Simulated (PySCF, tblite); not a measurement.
# C4H9BGeO3: geometry, infrared bands and NMR shifts

Wanted: the infrared bands and NMR shifts of C4H9BGeO3 (`O[B](O)[GeH2][C]1=COCC1`), by calculation.

The runs use tblite 0.8.0 and PySCF 2.14.0, with density-fitted response routines of our own; the level of theory stands in each step. All values are computed, except where a source is named. Atoms are numbered from 0 throughout.

## 1. The molecule as given

18 atoms, charge 0, multiplicity 1; geometry from: force field or distance geometry start.

Bonds of the start (Å): O0–B1 1.47, B1–O2 1.48, B1–Ge3 2.03, Ge3–C4 1.91, C4–C5 1.34, C5–O6 1.40, O6–C7 1.43, C7–C8 1.54, C8–C4 1.48, O0–H9 0.98, O2–H10 1.00, Ge3–H11 1.56, Ge3–H12 1.55, C5–H13 1.09, C7–H14 1.10, C7–H15 1.10, C8–H16 1.08, C8–H17 1.11.

## 2. Geometry optimisation with GFN2-xTB

The job: settings as JSON, then the geometry in Å.

```
{"job": {"kind": "relax", "xc": "GFN2-xTB", "basis": "xTB"}, "charge": 0, "multiplicity": 1}
O      2.388100     1.299800     0.066100
B      2.485500    -0.109600    -0.338600
O      3.856100    -0.660400    -0.363600
Ge     0.832500    -1.280700    -0.321100
C     -0.710300    -0.283200     0.187800
C     -0.628700     0.911400     0.784500
O     -1.945400     1.355500     0.991300
C     -2.730300     0.776500    -0.048800
C     -2.132300    -0.642500    -0.016900
H      3.258000     1.621300     0.394500
H      4.446200     0.132900    -0.529800
H      0.694500    -1.844100    -1.764400
H      1.101900    -2.483700     0.625500
H      0.275400     1.450500     1.068600
H     -3.793500     0.782000     0.245900
H     -2.525800     1.270300    -1.009400
H     -2.352900    -1.208400    -0.911000
H     -2.527600    -1.081200     0.927700
```

Started as:

```sh
$ OMP_NUM_THREADS=1 python probes_run.py task.json out
```

This one command runs all jobs of the session in turn.

The log of the run:

```text
step      E/eV     max force
  0    -775.96612    3.594
  1    -776.53986    1.987
  2    -776.78484    1.815
  3    -776.88076    0.693
  4    -776.96959    0.559
  5    -777.01439    0.690
  6    -777.05186    0.540
  7    -777.09487    0.434
  8    -777.12913    0.517
  9    -777.15520    0.458
 10    -777.17249    0.291
 11    -777.18463    0.239
 12    -777.19437    0.270
 13    -777.20271    0.298
 14    -777.20973    0.200
 15    -777.21499    0.165
 16    -777.21995    0.198
 17    -777.22538    0.266
 18    -777.23218    0.240
 19    -777.23966    0.181
 20    -777.24672    0.175
 21    -777.25344    0.233
 22    -777.26047    0.233
 23    -777.26666    0.188
 24    -777.27179    0.135
 25    -777.27593    0.134
 26    -777.27955    0.151
 27    -777.28290    0.147
 28    -777.28628    0.164
 29    -777.28997    0.155
 30    -777.29399    0.153
 31    -777.29741    0.153
 32    -777.30002    0.127
 33    -777.30200    0.113
 34    -777.30404    0.088
 35    -777.30625    0.098
 36    -777.30876    0.137
 37    -777.31146    0.167
 38    -777.31428    0.159
 39    -777.31716    0.148
 40    -777.32037    0.180
 41    -777.32412    0.230
 42    -777.32791    0.254
 43    -777.33089    0.227
 44    -777.33343    0.193
 45    -777.33541    0.128
 46    -777.33710    0.093
 47    -777.33788    0.084
 48    -777.33905    0.096
 49    -777.34006    0.114
 50    -777.34142    0.122
 51    -777.34280    0.106
 52    -777.34409    0.081
 53    -777.34500    0.062
 54    -777.34552    0.048
 55    -777.34591    0.049
 56    -777.34630    0.044
 57    -777.34664    0.047
 58    -777.34693    0.050
 59    -777.34723    0.048
 60    -777.34756    0.042
 61    -777.34796    0.052
 62    -777.34834    0.056
 63    -777.34861    0.043
 64    -777.34879    0.030
 65    -777.34895    0.033
 66    -777.34910    0.033
 67    -777.34925    0.030
 68    -777.34938    0.021
 69    -777.34948    0.019
 70    -777.34956    0.018
 71    -777.34962    0.016
 72    -777.34967    0.015
 73    -777.34973    0.013
 74    -777.34978    0.016
 75    -777.34984    0.018
 76    -777.34990    0.018
 77    -777.34997    0.020
 78    -777.35003    0.021
 79    -777.35010    0.022
 80    -777.35019    0.024
 81    -777.35033    0.025
 82    -777.35054    0.030
 83    -777.35077    0.031
 84    -777.35097    0.033
 85    -777.35116    0.036
 86    -777.35140    0.040
 87    -777.35176    0.050
 88    -777.35225    0.053
 89    -777.35278    0.059
 90    -777.35329    0.064
 91    -777.35388    0.061
 92    -777.35448    0.049
 93    -777.35512    0.049
 94    -777.35549    0.054
 95    -777.35579    0.042
 96    -777.35599    0.035
 97    -777.35619    0.034
 98    -777.35638    0.048
 99    -777.35658    0.052
100    -777.35675    0.044
101    -777.35692    0.030
102    -777.35703    0.021
103    -777.35712    0.018
104    -777.35720    0.023
105    -777.35727    0.017
106    -777.35733    0.017
107    -777.35738    0.015
108    -777.35743    0.015
109    -777.35750    0.016
110    -777.35757    0.020
111    -777.35762    0.018
112    -777.35766    0.017
113    -777.35770    0.018
114    -777.35777    0.019
115    -777.35783    0.013
116    -777.35786    0.008
```

The steps of the relaxation: (not every step is listed)

```
step  energy from step 0 (eV)  largest force (eV/Å)
   0                   0.0000                3.5944
   1                  -0.5737                1.9871
   2                  -0.8187                1.8152
   3                  -0.9146                0.6932
   4                  -1.0035                0.5589
   5                  -1.0483                0.6900
   6                  -1.0857                0.5404
   7                  -1.1287                0.4344
   8                  -1.1630                0.5167
  18                  -1.2661                0.2405
  28                  -1.3202                0.1636
  38                  -1.3482                0.1590
  48                  -1.3729                0.0959
  58                  -1.3808                0.0504
  68                  -1.3833                0.0212
  78                  -1.3839                0.0206
  88                  -1.3861                0.0525
  98                  -1.3903                0.0482
 108                  -1.3913                0.0151
 111                  -1.3915                0.0176
 112                  -1.3915                0.0170
 113                  -1.3916                0.0185
 114                  -1.3916                0.0191
 115                  -1.3917                0.0125
 116                  -1.3917                0.0083
```

Close pairs (by a distance rule), those that changed most:

```
   bond  before (Å)  after (Å)  change (Å)
  B1–O2       1.477      1.345      -0.132
  O0–B1       1.470      1.345      -0.124
Ge3–H11       1.555      1.508      -0.047
  C5–O6       1.405      1.360      -0.045
Ge3–H12       1.554      1.510      -0.045
 O2–H10       1.003      0.961      -0.041
  C4–C8       1.481      1.511      +0.030
 Ge3–C4       1.906      1.935      +0.028
```

The next job starts from the end point, and lists it.

## 3. Vibrational analysis with GFN2-xTB

The job: settings as JSON, then the geometry in Å.

```
{"job": {"kind": "ir", "xc": "GFN2-xTB", "basis": "xTB"}, "charge": 0, "multiplicity": 1}
O      2.639215     1.116278     0.409006
B      2.689942    -0.134059    -0.084703
O      3.820518    -0.774521    -0.432279
Ge     0.947817    -1.135308    -0.324910
C     -0.651244    -0.091320    -0.014294
C     -0.720351     1.184512     0.355735
O     -1.972644     1.690967     0.512784
C     -2.896843     0.640487     0.224809
C     -2.067021    -0.600759    -0.151167
H      3.457705     1.604416     0.531898
H      4.662385    -0.322810    -0.327888
H      0.771142    -1.761268    -1.685468
H      0.803495    -2.359605     0.546461
H      0.080841     1.874276     0.549809
H     -3.510773     0.478510     1.116419
H     -3.545131     0.975941    -0.590540
H     -2.266776    -0.939864    -1.169112
H     -2.251035    -1.439555     0.521784
```

The log of the run:

```text
mode    cm-1     km/mol
  1      11.6      0.27
  2      37.5      3.95
  3      61.6      3.14
  4      97.2      0.12
  5     164.9      0.67
  6     177.8      0.87
  7     234.8      5.87
  8     269.0      0.24
  9     297.0     25.06
 10     331.4     35.55
 11     431.5      0.02
 12     468.8     80.90
 13     526.3     43.26
 14     567.7      0.37
 15     625.6    353.31
 16     663.6     33.11
 17     689.6    315.51
 18     720.2      9.54
 19     815.0      1.55
 20     847.2      1.55
 21     853.8      1.71
 22     904.3    167.59
 23     916.5    273.99
 24     960.4     50.60
 25     965.2     17.19
 26    1023.1     56.10
 27    1040.2      0.21
 28    1090.2    112.51
 29    1121.7     71.44
 30    1154.6      5.63
 31    1187.8     78.91
 32    1196.2     22.94
 33    1197.1     11.66
 34    1265.3      8.57
 35    1274.0    389.55
 36    1313.9     44.90
 37    1469.6      2.22
 38    1490.6      1.24
 39    1651.7    192.08
 40    1936.6    389.63
 41    1971.2    546.82
 42    2919.0     25.88
 43    2946.4     47.86
 44    2954.3     52.59
 45    2978.4     33.56
 46    3132.7     15.35
 47    3531.5     16.31
 48    3536.6      3.90
```

Which atoms move in the most intense modes:

```
cm⁻¹  km/mol                                atoms
 626   353.3  H9 36 %, H10 30 %, B1 12 %, O0 10 %
 690   315.5                   H12 50 %, H11 42 %
 904   167.6                   H11 47 %, H12 46 %
 916   274.0                    H9 48 %, H10 41 %
1274   389.6            B1 70 %, O2 15 %, O0 14 %
1652   192.1                     C4 48 %, C5 47 %
1937   389.6                   H12 67 %, H11 31 %
1971   546.8                   H11 67 %, H12 31 %
```

## 4. Shielding tensors: PBE0/pcSseg-1

Same as in step 3 but for these lines:

```diff
@@ -1,2 +1,2 @@
-{"job": {"kind": "ir", "xc": "GFN2-xTB", "basis": "xTB"}, "charge": 0, "multiplicity": 1}
+{"job": {"kind": "nmr", "xc": "PBE0", "basis": "pcSseg-1"}, "charge": 0, "multiplicity": 1}
 O      2.639215     1.116278     0.409006
```

With the program's defaults for keys left out, this is: GIAO PBE0/pcSseg-1 NMR shielding, non-relativistic, gas phase.

The log of the run:

```text
coarse grid: 71104 points
cycle   1  E = -2484.2448349963  dE =  7.955e-01  |g| = 1.273e+00  |ddm| = 4.015e+00
cycle   2  E = -2484.0832792463  dE =  1.616e-01  |g| = 1.567e+00  |ddm| = 1.869e+00
cycle   3  E = -2484.4456274199  dE = -3.623e-01  |g| = 1.761e-01  |ddm| = 1.184e+00
cycle   4  E = -2484.4499383709  dE = -4.311e-03  |g| = 8.541e-02  |ddm| = 1.641e-01
cycle   5  E = -2484.4511703946  dE = -1.232e-03  |g| = 2.644e-02  |ddm| = 8.032e-02
cycle   6  E = -2484.4513159976  dE = -1.456e-04  |g| = 5.883e-03  |ddm| = 2.292e-02
cycle   7  E = -2484.4513220162  dE = -6.019e-06  |g| = 1.193e-03  |ddm| = 5.559e-03
final grid: 151056 points
cycle   8  E = -2484.4512951235  dE =  3.355e-07  |g| = 1.777e-03  |ddm| = 3.436e-03
cycle   9  E = -2484.4512937181  dE =  1.405e-06  |g| = 2.997e-03  |ddm| = 4.007e-03
cycle  10  E = -2484.4512958481  dE = -2.130e-06  |g| = 3.762e-04  |ddm| = 2.613e-03
cycle  11  E = -2484.4512958762  dE = -2.809e-08  |g| = 4.453e-05  |ddm| = 2.854e-04
cycle  12  E = -2484.4512958766  dE = -4.075e-10  |g| = 9.609e-06  |ddm| = 4.713e-05
converged SCF energy = -2484.4512958766

GIAO shielding tensors (ppm)
atom      isotropic    diamagn.    paramagn.     s11        s22        s33       span
  0 O      195.360     390.633    -195.273     97.416    241.544    247.121    149.705
  1 B       70.659     197.765    -127.107     55.338     65.333     91.304     35.966
  2 O      194.798     379.083    -184.284     92.857    241.850    249.688    156.832
  3 Ge    1622.057    2755.477   -1133.420   1540.641   1556.316   1769.214    228.573
  4 C       84.068     263.406    -179.338     -8.019    110.245    149.979    157.998
  5 C       25.714     254.806    -229.092    -76.161     69.348     83.955    160.116
  6 O      183.440     399.822    -216.382     83.215    174.592    292.513    209.299
  7 C      115.777     244.152    -128.375     74.615    104.493    168.223     93.609
  8 C      147.960     249.084    -101.124    117.945    152.838    173.096     55.151
  9 H       27.564      30.140      -2.576     21.981     22.204     38.506     16.525
 10 H       27.568      27.472       0.096     21.785     22.531     38.387     16.602
 11 H       28.004      29.831      -1.827     20.932     23.510     39.569     18.637
 12 H       27.946      29.696      -1.750     20.963     23.394     39.481     18.519
 13 H       25.087      33.252      -8.165     20.540     25.905     28.816      8.276
 14 H       27.236      27.845      -0.609     22.511     26.491     32.706     10.195
 15 H       27.223      27.817      -0.593     22.551     26.468     32.651     10.100
 16 H       28.895      30.461      -1.566     23.884     28.193     34.608     10.724
 17 H       28.911      30.472      -1.560     23.948     28.220     34.565     10.617
```

It took 84 s on 1 thread of Arm Neoverse N1, shared host; peak memory 1.1 GiB.

Shifts follow as δ = σ(reference) − σ, with reference shieldings (ppm) from runs at the same level and on the same kind of geometry: 1H TMS 31.72, 13C TMS 186.9, 17O H2O 336.1, 11B BF3·OEt2 100.1, 73Ge GeMe4 1331. The references are single molecules in the gas phase, so shifts against H2O, NH3, PH3, H3PO4 or CFCl3 are not on the usual liquid scales and can be off by tens of ppm. Atoms listed in one row are averaged.

```
   atoms                                    environment  σ (ppm)  δ (ppm)
      C5                   alkene carbon bearing oxygen     25.7    161.2
      C4  β carbon of an enol-ether or enamine type C=C     84.1    102.9
      C7                            sp3 CH2 bonded to O    115.8     71.1
      C8                                allylic sp3 CH2    148.0     39.0
     H13    hydrogen on an alkene carbon bearing oxygen    25.09     6.63
H14, H15             hydrogen on an sp3 CH2 bonded to O    27.23     4.49
 H9, H10              hydrogen on an oxygen bonded to B    27.57     4.15
H11, H12         hydrogen on a germanium bonded to C, B    27.97     3.74
H16, H17                 hydrogen on an allylic sp3 CH2    28.90     2.81
      O6                                   ether oxygen    183.4    152.6
  O0, O2                          oxygen bonded to B, H    195.1    141.0
      B1                        boron bonded to Ge, 2 O     70.7     29.4
     Ge3                  germanium bonded to C, B, 2 H     1622     -291
```

The run also stored atomic charges by several schemes (e):

```
 atoms  Mulliken    IAO  Hirshfeld  ESP fit
O0, O2     -0.40  -0.53      -0.25    -0.65
    B1      0.38   0.30       0.18     0.59
   Ge3      0.34   0.47       0.23    -0.09
    C4     -0.67  -0.33      -0.14    -0.08
    C5      0.26   0.05       0.01     0.03
    O6     -0.48  -0.35      -0.13    -0.30
    C7      0.09  -0.06       0.01    -0.05
    C8     -0.19  -0.27      -0.08     0.01
```

Mayer bond orders: O0–B1 1.24, B1–O2 1.26, B1–Ge3 0.87, Ge3–C4 0.82, C4–C5 1.80, C5–O6 1.02, O6–C7 0.89, C7–C8 1.05, C8–C4 1.05.

Ring of atoms C4, C5, O6, C7, C8: NICS(0) -3.9, NICS(1) -2.4, NICS(1)zz -3.0 ppm (means of both faces).

## 5. Summary of results

| quantity | value |
| --- | --- |
| strongest single infrared mode (GFN2-xTB) | 1971 cm⁻¹, 547 km/mol |
| zero-point energy (GFN2-xTB) | 80.1 kcal/mol |
| 13C shifts against TMS (PBE0/pcSseg-1) | 161.2, 102.9, 71.1, 39.0 ppm |
| 1H shifts against TMS (PBE0/pcSseg-1, means over atoms taken as alike) | 6.63, 4.49, 4.15, 3.74, 2.81 ppm |
| 17O shifts against H2O (PBE0/pcSseg-1, means over atoms taken as alike) | 152.6, 141.0 ppm |
| 11B shifts against BF3·OEt2 (PBE0/pcSseg-1) | 29.4 ppm |
| 73Ge shifts against GeMe4 (PBE0/pcSseg-1) | -291 ppm |

In words: Over 116 steps the energy fell by 1.392 eV; of the close pairs, B1–O2 changed most, 1.477 to 1.345 Å. No mode is imaginary among the 48: a minimum at this level. The strongest single mode, at 1971 cm⁻¹, moves mainly H11. GFN2-xTB is a fitted tight-binding method: band positions and strengths are rough. Its intensities can rank the bands wrongly. The most deshielded carbon is C5 (alkene carbon bearing oxygen), at 161.2 ppm: an sp2 carbon further deshielded by the attached heteroatom. H13 (hydrogen on an alkene carbon bearing oxygen) lies farthest downfield among hydrogen, at 6.63 ppm; olefinic region. At PBE0/pcSseg-1: The widest tensor belongs to Ge3: span 229 ppm, with a paramagnetic part of -1133 ppm. Spin-orbit coupling is left out, which matters for shieldings and couplings at and beside the heavy atoms.
